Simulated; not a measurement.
# ThCl2 (MoSi2 type): response to moved atoms and strain

Aim: move atoms of ThCl2 (MoSi2 type) or strain its cell, and read the forces, the stress and the rise in energy. The start comes from a prototype table, not from a measured structure.

Computed with an electronic-structure code (DFT PBEsol, scalar-relativistic, plane waves, PAW, unless a step's input says otherwise).

1 further run of the same task is left out (it didn't finish).

## Step 1: The system as given

The structure is tetragonal, space group I4/mmm (No. 139). Conventional cell: a = 3.489 Å, b = 3.489 Å, c = 11.573 Å, α = 90.00°, β = 90.00°, γ = 90.00°. Th (site symmetry 4/mmm) has 8 Cl at 2.94 Å as nearest neighbours. Around Cl (site symmetry 4mm) lie 4 Th at 2.94 Å.

Coordinates:

```cif
data_structure
_symmetry_space_group_name_H-M 'P 1'
_symmetry_Int_Tables_number 1
_cell_length_a 6.2905
_cell_length_b 6.2905
_cell_length_c 6.2905
_cell_angle_alpha 147.803
_cell_angle_beta 147.803
_cell_angle_gamma 46.176
_cell_volume 70.42
loop_
_atom_site_label
_atom_site_type_symbol
_atom_site_fract_x
_atom_site_fract_y
_atom_site_fract_z
_atom_site_occupancy
Th1 Th 0.00000 0.00000 0.00000 1
Cl1 Cl 0.36222 0.36222 0.00000 1
Cl2 Cl 0.63778 0.63778 0.00000 1
```

This cell comes from an earlier session at PBEsol: 23.475 Å³/atom at -0.02 GPa, on a 12×12×12 mesh.

The changes: atom 2 (Cl) moved 0.02 Å along x; strain e2 = +0.03, atoms carried along.

## Step 2: Atom 2 (Cl) moved 0.02 Å along x

input.yaml

```yaml
crystal:
  lattice:
    - [-1.7442853821, 1.7442853821, 5.7866855357]
    - [1.7442853821, -1.7442853821, 5.7866855357]
    - [1.7442853821, 1.7442853821, -5.7866855357]
  atoms:
    - { symbol: Th, position: [0.0, 0.0, 0.0] }
    - { symbol: Cl, position: [0.3622168963, 0.3679499031, 0.0057330068] }
    - { symbol: Cl, position: [0.6377831037, 0.6377831037, 0.0] }
basis:
  ecutwfc: 420
  ecutrho_ratio: 4
kpoints:
  mp_grid: { grid: [12, 12, 12] }
hamiltonian:
  xc: pbesol
scf:
  occupations: { method: gaussian, width: 0.05 }
output:
  forces: true
  stress: true
  eigenvalues: true
  write_density: true
  write_potential: true
  elf: true
  volumetric_format: npy
```

On the command line:

```sh
dft run input.yaml --threads 4 --pin off --max-ram 4096MiB --backend cpu --events-out ev --progress --plain --runs-dir out
```

The log of the run:

```text
Warning: RAYON_NUM_THREADS=4 ignored (pool sized by the plan → 4); use --threads N
basis.fft_grid_basis auto: the FFT boxes are laid along the combinations [[1, -1, 0], [0, 1, 0], [1, 0, 1]] of the cell's own vectors, 4.934, 6.291 and 3.489 Å long. The dense box has 36×45×24 points. Along the cell's own vectors, as sized, it would have 45×45×45, 2.34 times as many. Of the 2 symmetry operations that the crystal satisfies within crystal.symmetry.tolerance (time reversal apart; of a slab, those that keep its plane) the dense box along the cell's own vectors carries 2, and the one as laid loses 1 of those. basis.fft_grid_basis: typed keeps the cell's own vectors: state it where this run's energies or levels are differenced outside the engine with another run's, or held beside a run that keeps those vectors. Those combinations have planes normal to reciprocal vector 3, as the cell's own vectors have. Each planar average written beside output.write_density, output.write_potential has a row for each plane of the box: 24. The volumetric files lie along those combinations, not along the cell's own vectors: a cube or XSF file states them, and fields.json those of NumPy files.
Engine: dft, aarch64-unknown-linux-gnu
Pseudopotentials: kind: paw
Pseudopotential: Th, paw, valence charge 12, recommended cutoff 420 eV (normal), Th.paw
Pseudopotential: Cl, paw, valence charge 7, recommended cutoff 420 eV (normal), Cl.paw
Functional definition: PBEsol
  exchange = pbesol_x
  correlation = pbesol_c
Crystal: 3 atoms, lattice volume = 70.425 Å³
Basis set: ecut = 420 eV, 1395 PW (Γ), FFT grids on a1−a2, a2, a1+a3, exchange–correlation on 72×90×48 points (8 copies of the dense FFT grid, shifted against one another)
Bands: 17, of which v1, the nominal top of the filled ones, is band 13 counted from 1 (12 counted from 0)
Symmetry: 2 space group operations
Space group: Cm (ITA 8), of the structure as read, at distance tolerance 4.1e-5 Å
k-points: 476 of 1728 (time reversal used)
Non-local potential: Th, projectors of the file, l = 0: 3, l = 1: 2, l = 2: 2, l = 3: 3
Non-local potential: Cl, projectors of the file, l = 0: 2, l = 1: 2, l = 2: 2
PAW form: soft (Blöchl's): semilocal exchange-correlation on the pseudo side does not see the compensation charge
PAW frozen core: Th, regenerated for the run's functional, and the local potential with it (the file was generated under x = pbe(κ = 0.804, μ = 0.2195149727645171), c = pbe(β = 0.06672455060314922))
PAW frozen core: Cl, regenerated for the run's functional, and the local potential with it (the file was generated under x = pbe(κ = 0.804, μ = 0.2195149727645171), c = pbe(β = 0.06672455060314922))
PAW one-centre angular grid: Th, 590 points (default); XC on 64 Gauss nodes
PAW one-centre angular grid: Cl, 110 points (default); XC on 64 Gauss nodes
Initial density: superposition of atomic densities (neutral atoms: chi_scale 0, normalization atom), corrected by the library's trained network
Initial wavefunctions: pseudopotential atomic-orbital guess
Functional: x = pbesol(κ = 0.804, μ = 0.12345679012345678), c = pbesol(β = 0.046)
SCF iter   1: F=—  HF=-15182.639187 eV  |F-HF|=—  |Δ(HF+E_count)|=         —  Δρ=1.35e-2  dr2=1.80e-1  ethr=1.77e-3  ⟨swp⟩=4.4  Hψ=37841  notcnv=0
preconditioner: auto → Kerker (q_TF=auto, 2.311 Å⁻¹)  [metal: Δε(μ)=0.003 eV  Ē_g=11.796 eV  σ=0.050 eV  W_gap=0.03  n_scr=12 (ndim 8)  ℏωp=21.7 eV  f_vac=0.000  D(μ)=2.26/eV (n_scr^D=12)]
SCF iter   2: F=—  HF=-15182.600013 eV  |F-HF|=—  |Δ(HF+E_count)|=   3.92e-2  Δρ=7.67e-3  dr2=5.81e-2  ethr=6.94e-4  ⟨swp⟩=2.0  Hψ=13656  notcnv=0  defer=77
SCF iter   3: F=—  HF=-15182.584772 eV  |F-HF|=—  |Δ(HF+E_count)|=   1.52e-2  Δρ=1.21e-3  dr2=1.27e-3  ethr=2.23e-4  ⟨swp⟩=2.4  Hψ=14205  notcnv=0  defer=77
SCF iter   4: F=—  HF=-15182.584880 eV  |F-HF|=—  |Δ(HF+E_count)|=   1.08e-4  Δρ=3.86e-4  dr2=9.83e-5  ethr=4.89e-6  ⟨swp⟩=2.8  Hψ=14252  notcnv=0  defer=77
SCF iter   5: F=—  HF=-15182.584912 eV  |F-HF|=—  |Δ(HF+E_count)|=   3.20e-5  Δρ=1.16e-4  dr2=1.16e-5  ethr=3.78e-7  ⟨swp⟩=2.5  Hψ=12873  notcnv=0  defer=77
SCF iter   6: F=—  HF=-15182.584917 eV  |F-HF|=—  |Δ(HF+E_count)|=   5.44e-6  Δρ=2.70e-5  dr2=8.45e-7  ethr=4.46e-8  ⟨swp⟩=2.6  Hψ=13650  notcnv=0  defer=77
SCF iter   7: F=-15182.584918 eV  HF=-15182.584918 eV  |F-HF|=8.65e-9  |Δ(HF+E_count)|=   3.71e-7  Δρ=6.64e-6  dr2=5.30e-8  ethr=3.85e-10  ⟨swp⟩=12.1  Hψ=68597  notcnv=0
SCF 1 converged in 7 iterations: F = -15182.584918 eV  dr2 = 5.30e-8
SCF converged after 7 iterations
Free energy (F): -15182.584918 eV
Harris-Foulkes:  -15182.584918 eV  (|F-HF|=8.65e-9)
Internal energy: -15182.581100 eV  (E = F + TS)
E sigma→0 (E₀):  -15182.583009 eV
Entropy (-TS):   -0.003818 eV (-1.273 meV/atom)
Fermi energy:    12.305037 eV
--- Per-component energies (eV) ---
  E_band       = -24.793789
  E_kinetic    = 551.602154
  E_local      = -834.556606  (includes V_loc(G=0)·N_el)
  E_nonlocal   = 219.344265
  E_hartree    = 252.191936
  E_xc         = -599.175798
  E_vxc        = -422.520618  (∫ρ·V_xc dr)
  E_paw        = -13158.424379  (= ΣΔE_a)
  E_vpaw       = -43.050534  (= ΣTr[D̂ρ^β])
  E_aug_tail   = 0.000187  (compensation charges beyond the density's cutoff)
  E_ewald      = -1613.857051
  E_core_change = 0.294193  (= ΣΔE_core)
  E_smearing   = -0.003818  (= −TS)
  E_closure    = 0.000000  (closes the sum)
  Σ components = -15182.584918   (vs F -15182.584918, Δ=0.00e0)
--- Forces (eV/Å), atoms counted from 1 ---
  atom   1  Th     0.05398114     0.00000000     0.00178411
  atom   2  Cl    -0.06276334     0.00000000    -0.00202674
  atom   3  Cl     0.00878307     0.00000000     0.00024360
  max |Σ_I F_I| component: 9.69e-7 eV/Å
--- Stress (GPa, compression-positive) ---
       -0.014334      -0.000000       0.199768
       -0.000000      -0.011716      -0.000000
        0.199768      -0.000000      -0.006054
  P = ⅓ Tr σ = -0.0107 GPa (-0.107 kbar)
--- Band table (eV; the first three rows and the last of 476) ---
  k-point 0: bands = ["-28.3177", "-7.6835", "-6.3722", "-5.6271", "-5.6266", "-4.2167", "3.8738", "6.2285", "6.2290", "7.0332", "7.0340", "7.5010", "9.5517", "12.2040", "12.9259", "13.2430", "13.3655"]
  k-point 1: bands = ["-28.3031", "-7.5859", "-6.7409", "-5.7387", "-5.2593", "-4.3368", "4.0856", "6.0266", "6.3270", "6.5511", "6.9236", "7.4379", "9.9567", "12.4240", "12.8745", "13.3176", "13.3828"]
  k-point 2: bands = ["-28.2636", "-7.3089", "-7.2039", "-6.0294", "-4.8314", "-4.6417", "4.5330", "5.5453", "5.7243", "6.4471", "6.7089", "7.2839", "10.9514", "12.5264", "12.9248", "13.2543", "13.3923"]
  k-point 475: bands = ["-28.3175", "-7.8392", "-6.0527", "-5.6285", "-5.6276", "-4.4118", "4.9936", "5.8946", "6.5647", "6.5647", "6.6938", "6.6941", "9.5079", "11.8240", "12.3010", "13.2898", "13.2898"]
```

Run time: 22 s. Hardware: 4 threads of Arm Neoverse V2, shared host; peak memory 0.85 GiB.

Read off: volume 23.475 Å³/atom, pressure -0.01 GPa, metallic.

Forces on the atoms, as numbers:

```csv
atom,x (eV/Å),y (eV/Å),z (eV/Å)
Th1,0.054,0.000,0.002
Cl2,-0.063,0.000,-0.002
Cl3,0.009,0.000,0.000
```

The maps below are laid out on this run's own conventional cell (a, b, c = 12.088, 3.489, 3.489 Å).

Density in a lattice plane of the grid's cell (edges 12.09 and 3.49 Å, at 0.000 of the third edge), which holds Th and Cl.

Ten even steps from '0' (0.02 e/Å³) to '9' (1.78 e/Å³):
```
861000000000002783000058
310000001221017265000013
110000018972027971000001
331000056271012210000001
885000038720000000000016
375000001000100110000057
```
Columns run along the first of these edges and rows up along the second, over one cell in 24 and 6 even steps from the bottom left corner. Atoms in the plane (fractional): Th at (0.00, 0.00), Cl at (0.64, 0.64), Cl at (0.36, 0.36).

ELF in the same plane.

Ten even steps from '0' (0.01) to '9' (0.90):
```
782000000012328999600487
730000017883059379600026
630000189896069898100003
762000697395037861000004
779400699982321000000028
048200167413631576100284
```
Columns run along the first of these edges and rows up along the second, over one cell in 24 and 6 even steps from the bottom left corner. Atoms in the plane (fractional): Th at (0.00, 0.00), Cl at (0.64, 0.64), Cl at (0.36, 0.36).

Both are smooth fields of the valence electrons: close to the nuclei they are not physical.

The highest ELF values outside the cores: 0.90 beside Cl, off the lines to its neighbours, 0.8 Å from Cl; 0.86 in the shell around Cl, 0.8 Å from Cl; 0.55 between the atoms, 1.7 Å from Th.

## Step 3: Strain e2 = +0.03, atoms carried along

input.yaml

```yaml
crystal:
  lattice:
    - [-1.7442853821, 1.7966139436, 5.7866855357]
    - [1.7442853821, -1.7966139436, 5.7866855357]
    - [1.7442853821, 1.7966139436, -5.7866855357]
  atoms:
    - { symbol: Th, position: [0.0, 0.0, 0.0] }
    - { symbol: Cl, position: [0.3622168963, 0.3622168963, 0.0] }
    - { symbol: Cl, position: [0.6377831037, 0.6377831037, 0.0] }
basis:
  ecutwfc: 420
  ecutrho_ratio: 4
kpoints:
  mp_grid: { grid: [12, 12, 12] }
hamiltonian:
  xc: pbesol
scf:
  occupations: { method: gaussian, width: 0.05 }
output:
  forces: true
  stress: true
  eigenvalues: true
```

On the command line:

```sh
dft run input.yaml --threads 4 --pin off --max-ram 4096MiB --backend cpu --events-out ev --progress --plain --runs-dir out
```

The log of the run (excerpt; [...] marks lines left out):

```text
Warning: RAYON_NUM_THREADS=4 ignored (pool sized by the plan → 4); use --threads N
[...]
Pseudopotentials: kind: paw
Pseudopotential: Th, paw, valence charge 12, recommended cutoff 420 eV (normal), Th.paw
Pseudopotential: Cl, paw, valence charge 7, recommended cutoff 420 eV (normal), Cl.paw
Functional definition: PBEsol
[...]
Crystal: 3 atoms, lattice volume = 72.537 Å³
Basis set: ecut = 420 eV, 1429 PW (Γ), FFT grids on a1+a3, a2+a3, a3, exchange–correlation on 50×48×90 points (8 copies of the dense FFT grid, shifted against one another)
Bands: 17, of which v1, the nominal top of the filled ones, is band 13 counted from 1 (12 counted from 0)
Symmetry: 8 space group operations
Space group: Immm (ITA 71), of the structure as read, at distance tolerance 4.2e-5 Å
k-points: 280 of 1728
[...]
SCF iter   1: F=—  HF=-15182.604448 eV  |F-HF|=—  |Δ(HF+E_count)|=         —  Δρ=1.34e-2  dr2=1.76e-1  ethr=1.77e-3  ⟨swp⟩=4.3  Hψ=22083  notcnv=0
[...]
SCF iter   8: F=-15182.551909 eV  HF=-15182.551909 eV  |F-HF|=8.07e-9  |Δ(HF+E_count)|=   1.14e-8  Δρ=3.21e-6  dr2=2.21e-8  ethr=3.85e-10  ⟨swp⟩=6.1  Hψ=20745  notcnv=0
[...]
SCF converged after 8 iterations
Free energy (F): -15182.551909 eV
[...]
E sigma→0 (E₀):  -15182.550332 eV
Entropy (-TS):   -0.003154 eV (-1.051 meV/atom)
Fermi energy:    11.875339 eV
[...]
--- Forces (eV/Å), atoms counted from 1 ---
  atom   1  Th     0.00000000     0.00000000    -0.00000000
  atom   2  Cl    -0.00000000    -0.00000000     0.12313407
  atom   3  Cl     0.00000000     0.00000000    -0.12313407
[...]
--- Stress (GPa, compression-positive) ---
       -1.132207       0.000000       0.000000
        0.000000      -4.902357       0.000000
        0.000000       0.000000      -1.086302
  P = ⅓ Tr σ = -2.3736 GPa (-23.736 kbar)
--- Band table (eV; the first three rows and the last of 280) ---
  k-point 0: bands = ["-28.8221", "-7.9821", "-6.6639", "-6.2637", "-6.0670", "-4.7304", "3.6114", "5.7207", "6.0104", "6.5357", "6.6899", "7.1551", "9.2313", "11.8150", "12.3900", "12.7919", "12.8130"]
[...]
```

Wall time 4.4 s (4 threads of Arm Neoverse V2, shared host); peak memory 0.58 GiB.

Read off: volume 24.179 Å³/atom, pressure -2.37 GPa, no gap.

Forces on the atoms, as numbers:

```csv
atom,x (eV/Å),y (eV/Å),z (eV/Å)
Cl2,0.000,0.000,0.123
Cl3,0.000,0.000,-0.123
```

## Step 4: The distortions side by side

| change | change of free energy (meV/atom) | largest force (eV/Å) | largest change of stress (GPa) |
| --- | --- | --- | --- |
| atom 2 (Cl) moved 0.02 Å along x | 0.21 | 0.063 | 0.20 |
| strain e2 = +0.03, atoms carried along | 11.21 | 0.123 | 4.88 |

Moving atom 2 by 0.02 Å meets a restoring force of 0.063 eV/Å along the move, a force constant of about 3.1 eV/Å². The strain e2 = +0.03 changes that stress component by -4.88 GPa (compression positive), a ratio of 163 GPa; that is a secant over a finite strain with the atoms carried along, not the elastic constant. No change lowers the energy by more than 0.5 meV/atom; other distortions weren't tried. Spin–orbit coupling is left out, though the cell holds Th; in elements this heavy it can shift levels and gaps by tenths of an eV. No dispersion term is included, so distances between weakly bound layers or units are the least certain numbers.
